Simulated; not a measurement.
# Mn3Si: a hydrostatic pressure series

Computed with an electronic-structure code (DFT PBEsol, scalar-relativistic, plane waves, PAW, unless a step's input says otherwise).

## (1) The structure to begin with

It takes space group Fm-3m (No. 225, cubic). The conventional cell has a = 5.722 Å, b = 5.722 Å, c = 5.722 Å, α = 90.00°, β = 90.00°, γ = 90.00°. Mn (site symmetry m-3m) is surrounded by 8 Mn at 2.48 Å. Mn (site symmetry -43m) has 4 Mn at 2.48 Å and 4 Si at 2.48 Å as nearest neighbours. Si (site symmetry m-3m) has 8 Mn at 2.48 Å as nearest neighbours.

Coordinates:

```
CELL_PARAMETERS angstrom
0.00000 2.86100 2.86100
2.86100 0.00000 2.86100
2.86100 2.86100 0.00000
ATOMIC_POSITIONS crystal
Mn 0.50000 0.50000 0.50000
Mn 0.25000 0.25000 0.25000
Mn 0.75000 0.75000 0.75000
Si 0.00000 0.00000 0.00000
```

Source of the structure: the Crystallography Open Database.

(A quick probe on a coarse mesh, which set the mesh and smearing, is not shown.)

## (3) A loose first relaxation

File input.yaml:

```yaml
crystal:
  lattice:
    - [0.0, 2.861, 2.861]
    - [2.861, 0.0, 2.861]
    - [2.861, 2.861, 0.0]
  atoms:
    - { symbol: Mn, position: [0.5, 0.5, 0.5], spin: 2.8 }
    - { symbol: Mn, position: [0.25, 0.25, 0.25], spin: -0.88 }
    - { symbol: Mn, position: [0.75, 0.75, 0.75], spin: -0.88 }
    - { symbol: Si, position: [0.0, 0.0, 0.0] }
basis:
  ecutwfc: 420
kpoints:
  mp_grid: { grid: [6, 6, 6] }
hamiltonian:
  xc: pbesol
scf:
  occupations: { method: gaussian, width: 0.1 }
output:
  forces: true
  stress: true
  eigenvalues: true
  populations: true
magnetization:
  spin_polarized: true
relax:
  adjacent_minimum: "off"
  f_tol: 0.05
  max_steps: 80
  cell: { stress_tol: 0.5 }
```

On the command line:

```sh
$ dft run input.yaml --threads 1 --pin off --max-ram 2560MiB --backend cpu --events-out ev --progress --plain --runs-dir out
```

What time and memory should one allow on 1 thread of Arm Neoverse V2, shared host?

About 18 s, with a peak of 0.35 GiB.
